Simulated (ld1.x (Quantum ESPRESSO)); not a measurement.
# Pseudopotential generation for Eu: PAW, PBE, part 2 of 2

Task: generate the file, and judge it by its errors in other configurations, its logarithmic derivatives, its ghosts and its cutoff.

ld1.x (Quantum ESPRESSO) 7.5; PBE, scalar-relativistic. The steps go on from the part before.

## 3. Testing the new file in other configurations

Input file Eu.test.in:

```
 &input
   title='Eu', zed=63., rel=1, dft='PBE', iswitch=2,
   config='[Xe] 4f7 5d1 6s1 6p0'
 /
 &test
   file_pseudo='Eu.UPF', nconf=8,
   configts(1)='4f7 5s2 5p6 5d1 6s1 6p0',
   configts(2)='4f7 5s2 5p6 5d0 6s2 6p0',
   configts(3)='4f7 5s2 5p6 5d0 6s1 6p0',
   configts(4)='4f7 5s2 5p6 5d0 6s0 6p0',
   configts(5)='4f6 5s2 5p6 5d0 6s2 6p0',
   configts(6)='4f7 5s2 5p6 5d0.5 6s1.5 6p0',
   configts(7)='4f7 5s2 5p6 5d0 6s0 6p1',
   configts(8)='4f8 5s2 5p6 5d0 6s0 6p0'
 /
```

Launch:

```sh
$ ld1.x < Eu.test.in > Eu.test.out
```

Eu.test.out, the pseudopotential blocks, each with the warnings that came before it:

```text
     ---------------------- Testing the pseudopotential ----------------------

     Eu
     scalar relativistic calculation

     atomic number is 63.00   valence charge is 17.00
     dft =SLA  PW   PBX  PBC   lsd =0 sic =0 latt =0  beta=0.20 tr2=1.0E-14
     mesh =1261 r(mesh) = 100.16965 xmin = -7.00 dx = 0.01250

     n l     nl             e AE (Ry)        e PS (Ry)    De AE-PS (Ry)
     4 3     4F   1( 7.00)       -0.13039       -0.13059        0.00019
     1 0     5S   1( 2.00)       -3.20678       -3.20705        0.00027
     2 1     5P   1( 6.00)       -1.67672       -1.67695        0.00024
     3 2     5D   1( 1.00)       -0.07829       -0.07841        0.00012
     2 0     6S   1( 1.00)       -0.24265       -0.24273        0.00008
     3 1     6P   1( 0.00)       -0.07912       -0.07918        0.00006

     eps = 8.8E-15  iter = 11

     Etot =  -21687.975562 Ry,  -10843.987781 Ha, -295079.939950 eV
     Etotps =  -641.806125 Ry,    -320.903063 Ha,   -8732.217182 eV

     Ekin =     368.914371 Ry,     184.457185 Ha,    5019.335716 eV
     Encl =    -704.998990 Ry,    -352.499495 Ha,   -9591.999906 eV
     Ehrt =     178.355916 Ry,      89.177958 Ha,    2426.655854 eV
     Ecxc =    -484.077422 Ry,    -242.038711 Ha,   -6586.208845 eV
     (Ecc =     -90.960354 Ry,     -45.480177 Ha,   -1237.578667 eV)

     ---------------------- End of pseudopotential test ----------------------

     ---------------------- Testing the pseudopotential ----------------------

     Eu
     [...]
     n l     nl             e AE (Ry)        e PS (Ry)    De AE-PS (Ry)
     4 3     4F   1( 7.00)       -0.19965       -0.20191        0.00226
     1 0     5S   1( 2.00)       -3.28277       -3.28408        0.00131
     2 1     5P   1( 6.00)       -1.74730       -1.74846        0.00117
     3 2     5D   1( 0.00)       -0.11443       -0.11451        0.00008
     2 0     6S   1( 2.00)       -0.26626       -0.26628        0.00002
     3 1     6P   1( 0.00)       -0.08792       -0.08765       -0.00027

     eps = 4.8E-15  iter = 11

     Etot =  -21688.134426 Ry,  -10844.067213 Ha, -295082.101416 eV
     Etotps =  -641.964929 Ry,    -320.982464 Ha,   -8734.377815 eV
     dEtot_ae =      -0.158865 Ry
     dEtot_ps =      -0.158804 Ry,   Delta E=      -0.000061 Ry

     [...]
     ---------------------- End of pseudopotential test ----------------------

     ---------------------- Testing the pseudopotential ----------------------

     Eu
     [...]
     n l     nl             e AE (Ry)        e PS (Ry)    De AE-PS (Ry)
     4 3     4F   1( 7.00)       -0.65419       -0.65677        0.00258
     1 0     5S   1( 2.00)       -3.74202       -3.74378        0.00176
     2 1     5P   1( 6.00)       -2.20537       -2.20688        0.00151
     3 2     5D   1( 0.00)       -0.52385       -0.52265       -0.00120
     2 0     6S   1( 1.00)       -0.62670       -0.62682        0.00012
     3 1     6P   1( 0.00)       -0.39243       -0.39111       -0.00133

     eps = 2.4E-15  iter = 12

     Etot =  -21687.692061 Ry,  -10843.846031 Ha, -295076.082731 eV
     Etotps =  -641.522342 Ry,    -320.761171 Ha,   -8728.356119 eV
     dEtot_ae =       0.283500 Ry
     dEtot_ps =       0.283783 Ry,   Delta E=      -0.000282 Ry

     [...]
     ---------------------- End of pseudopotential test ----------------------

     ---------------------- Testing the pseudopotential ----------------------

     Eu
     [...]
     n l     nl             e AE (Ry)        e PS (Ry)    De AE-PS (Ry)
     4 3     4F   1( 7.00)       -1.18690       -1.19168        0.00478
     1 0     5S   1( 2.00)       -4.28010       -4.28365        0.00355
     2 1     5P   1( 6.00)       -2.73905       -2.74193        0.00288
     3 2     5D   1( 0.00)       -1.00115       -0.99702       -0.00413
     2 0     6S   1( 0.00)       -1.02646       -1.02701        0.00056
     3 1     6P   1( 0.00)       -0.72712       -0.72117       -0.00595  !

     eps = 6.4E-15  iter = 10

     Etot =  -21686.866256 Ry,  -10843.433128 Ha, -295064.847080 eV
     Etotps =  -640.695958 Ry,    -320.347979 Ha,   -8717.112596 eV
     dEtot_ae =       1.109305 Ry
     dEtot_ps =       1.110167 Ry,   Delta E=      -0.000861 Ry

     [...]
     ---------------------- End of pseudopotential test ----------------------

     Warning: n=2, l=1 expected 0 nodes, found 2
     ---------------------- Testing the pseudopotential ----------------------

     Eu
     [...]
     n l     nl             e AE (Ry)        e PS (Ry)    De AE-PS (Ry)
     4 3     4F   1( 6.00)       -1.24631       -1.29222        0.04591  !
     1 0     5S   1( 2.00)       -4.17566       -4.19866        0.02301  !
     2 1     5P   1( 6.00)       -2.57560       -2.58888        0.01328  !
     3 2     5D   1( 0.00)       -0.73132       -0.73486        0.00354
     2 0     6S   1( 2.00)       -0.74056       -0.74247        0.00191
     3 1     6P   1( 0.00)       -0.46603       -0.45958       -0.00646  !

     eps = 7.9E-15  iter = 18

     Etot =  -21687.433824 Ry,  -10843.716912 Ha, -295072.569238 eV
     Etotps =  -641.244766 Ry,    -320.622383 Ha,   -8724.579509 eV
     dEtot_ae =       0.541737 Ry
     dEtot_ps =       0.561359 Ry,   Delta E=      -0.019621 Ry

     [...]
     ---------------------- End of pseudopotential test ----------------------

     ---------------------- Testing the pseudopotential ----------------------

     Eu
     [...]
     n l     nl             e AE (Ry)        e PS (Ry)    De AE-PS (Ry)
     4 3     4F   1( 7.00)       -0.15962       -0.16094        0.00132
     1 0     5S   1( 2.00)       -3.23919       -3.24017        0.00098
     2 1     5P   1( 6.00)       -1.70673       -1.70765        0.00092
     3 2     5D   1( 0.50)       -0.09278       -0.09303        0.00025
     2 0     6S   1( 1.50)       -0.25218       -0.25233        0.00014
     3 1     6P   1( 0.00)       -0.08195       -0.08188       -0.00007

     eps = 7.3E-15  iter = 13

     Etot =  -21688.056553 Ry,  -10844.028277 Ha, -295081.041895 eV
     Etotps =  -641.887081 Ry,    -320.943541 Ha,   -8733.318649 eV
     dEtot_ae =      -0.080991 Ry
     dEtot_ps =      -0.080956 Ry,   Delta E=      -0.000035 Ry

     [...]
     ---------------------- End of pseudopotential test ----------------------

     ---------------------- Testing the pseudopotential ----------------------

     Eu
     [...]
     n l     nl             e AE (Ry)        e PS (Ry)    De AE-PS (Ry)
     4 3     4F   1( 7.00)       -0.74544       -0.75207        0.00663  !
     1 0     5S   1( 2.00)       -3.83637       -3.84433        0.00796  !
     2 1     5P   1( 6.00)       -2.29765       -2.30284        0.00519  !
     3 2     5D   1( 0.00)       -0.59438       -0.59377       -0.00061
     2 0     6S   1( 0.00)       -0.67915       -0.68041        0.00126
     3 1     6P   1( 1.00)       -0.44195       -0.44448        0.00252

     eps = 1.7E-17  iter = 22

     Etot =  -21687.456187 Ry,  -10843.728094 Ha, -295072.873505 eV
     Etotps =  -641.286905 Ry,    -320.643452 Ha,   -8725.152832 eV
     dEtot_ae =       0.519374 Ry
     dEtot_ps =       0.519220 Ry,   Delta E=       0.000154 Ry

     [...]
     ---------------------- End of pseudopotential test ----------------------

     ---------------------- Testing the pseudopotential ----------------------

     Eu
     [...]
     n l     nl             e AE (Ry)        e PS (Ry)    De AE-PS (Ry)
     4 3     4F   1( 8.00)       -0.25317       -0.24847       -0.00469
     1 0     5S   1( 2.00)       -3.41679       -3.41956        0.00277
     2 1     5P   1( 6.00)       -1.92342       -1.92556        0.00214
     3 2     5D   1( 0.00)       -0.37376       -0.37663        0.00287
     2 0     6S   1( 0.00)       -0.53185       -0.53550        0.00365
     3 1     6P   1( 0.00)       -0.32737       -0.33079        0.00342

     eps = 6.7E-15  iter = 31

     Etot =  -21687.550412 Ry,  -10843.775206 Ha, -295074.155500 eV
     Etotps =  -641.372407 Ry,    -320.686203 Ha,   -8726.316141 eV
     dEtot_ae =       0.425149 Ry
     dEtot_ps =       0.433718 Ry,   Delta E=      -0.008569 Ry

     [...]
     ---------------------- End of pseudopotential test ----------------------
```

The tests as a table, with energies relative to 4f7 5s2 5p6 5d1 6s1 6p0. A star marks tests that logged a warning.

```csv
valence configuration,charge,ΔE all-electron (eV),error AE − PS (meV)
4f7 5s2 5p6 5d0 6s2 6p0,0,-2.161,-0.8
4f7 5s2 5p6 5d0 6s1 6p0,+1,3.857,-3.8
4f7 5s2 5p6 5d0 6s0 6p0,+2,15.093,-12
4f6 5s2 5p6 5d0 6s2 6p0 *,+1,7.371,-267
4f7 5s2 5p6 5d0.5 6s1.5 6p0,0,-1.102,-0.5
4f7 5s2 5p6 5d0 6s0 6p1,+1,7.066,+2.1
4f8 5s2 5p6 5d0 6s0 6p0,+1,5.784,-117
```

## 4. Scattering by logarithmic derivatives

Taken from the files of the generation run. The phase is arctan(r·u′/u) with u = r·R, unwrapped, with energies in Ry. A pole is an energy at which the radial function vanishes at the test radius. The pseudo phase is shifted by a multiple of π to meet the all-electron one at the reference energy. Levels narrower than the energy grid can be missing from the poles. Left out: s, p, where the overlap operator is not positive , so their phases aren't trusted. The last column is the largest difference on the grid between −1 and +1 Ry.

```tsv
channel	radius (bohr)	reference (Ry)	poles AE	poles PS	window around the reference with phases within 0.05 rad (Ry)	largest difference near zero (rad)
d	4.21	-0.08	0.16, 2.43	-1.02, 0.18, 2.48	-0.9 to 0.5	0.414
f	4.21	-0.13	-0.13, 1.75, 4.49	-0.13, 1.75, 4.48	the whole range	0.001
```

Phases (rad) along the scan:

```
E (Ry)    d AE    d PS    f AE    f PS
 -5.00   1.464   4.606   1.468   1.468
 -4.48   1.458   4.600   1.463   1.463
 -3.96   1.451   4.592   1.456   1.456
 -3.44   1.442   4.583   1.449   1.449
 -2.92   1.431   4.572   1.440   1.440
 -2.40   1.416   4.557   1.428   1.428
 -1.88   1.395   4.534   1.413   1.413
 -1.36   1.363   4.491   1.391   1.391
 -0.84   1.298   1.337   1.357   1.357
 -0.32   1.017   1.043   1.287   1.287
  0.20  -1.615  -1.589  -1.969  -1.969
  0.72  -2.004  -1.891  -2.845  -2.846
  1.24  -3.955  -3.308  -4.476  -4.476
  1.76  -4.560  -4.510  -4.715  -4.715
  2.28  -4.689  -4.676  -4.865  -4.866
  2.80  -4.766  -4.762  -5.415  -5.421
  3.32  -4.858  -4.858  -7.552  -7.554
  3.84  -5.123  -5.114  -7.764  -7.765
  4.36  -7.240  -7.123  -7.840  -7.841
  4.88  -7.687  -7.659  -7.896  -7.896
```

## 5. Cutoff and ghost test in a Bessel basis

A separate test, outside the generator: the pseudo-atom's Hamiltonian at the reference potential is diagonalised in spherical Bessel functions j_l(qr) that vanish at 20 bohr, with q² up to the cutoff.

No cutoffs are read. The overlap operator is not positive in s, p (lowest eigenvalue -1.101), so the test is not defined there. Ghost test: ghost state, bound below the all-electron valence or empty levels of the same l: d at -14.0 eV (s, p not tested).

## 6. Outcome

This closing draws on all 2 parts.

| quantity | value |
| --- | --- |
| cutoffs | not determined |
| bound ghosts | d at -14.05 eV |
| largest test error (AE − PS) | -267 meV, for 4f6 5s2 5p6 5d0 6s2 6p0 (this test logged a warning) |
| largest phase difference near zero energy, channels read | 0.414 rad |
| lowest eigenvalue of the overlap (Bessel basis) | -1.101 (p) |
| density cutoff estimated by the generator | 956 Ry |

**Reading.** A bound ghost (d) makes it unfit for use: electrons can fall into a state that the atom doesn't have. The overlap operator is not positive definite in s, p, so a plane-wave run would break down once the basis is large enough. The worst unpolarised test, 4f6 5s2 5p6 5d0 6s2 6p0, is off by 267 meV on 7.4 eV; by total energies transferability rates as poor. No cutoffs are read. Of the channels read, d scatters worst near zero energy, by up to 0.41 rad. The pseudo curves have a pole with no partner nearby in the atom's: d at -1.02 Ry. These are tests on the free atom; a crystal test is still owed.

Timing: the run behind this took 2.6 s of wall time on one thread of Arm Neoverse V2. The machine was shared with other jobs, which can slow a run.
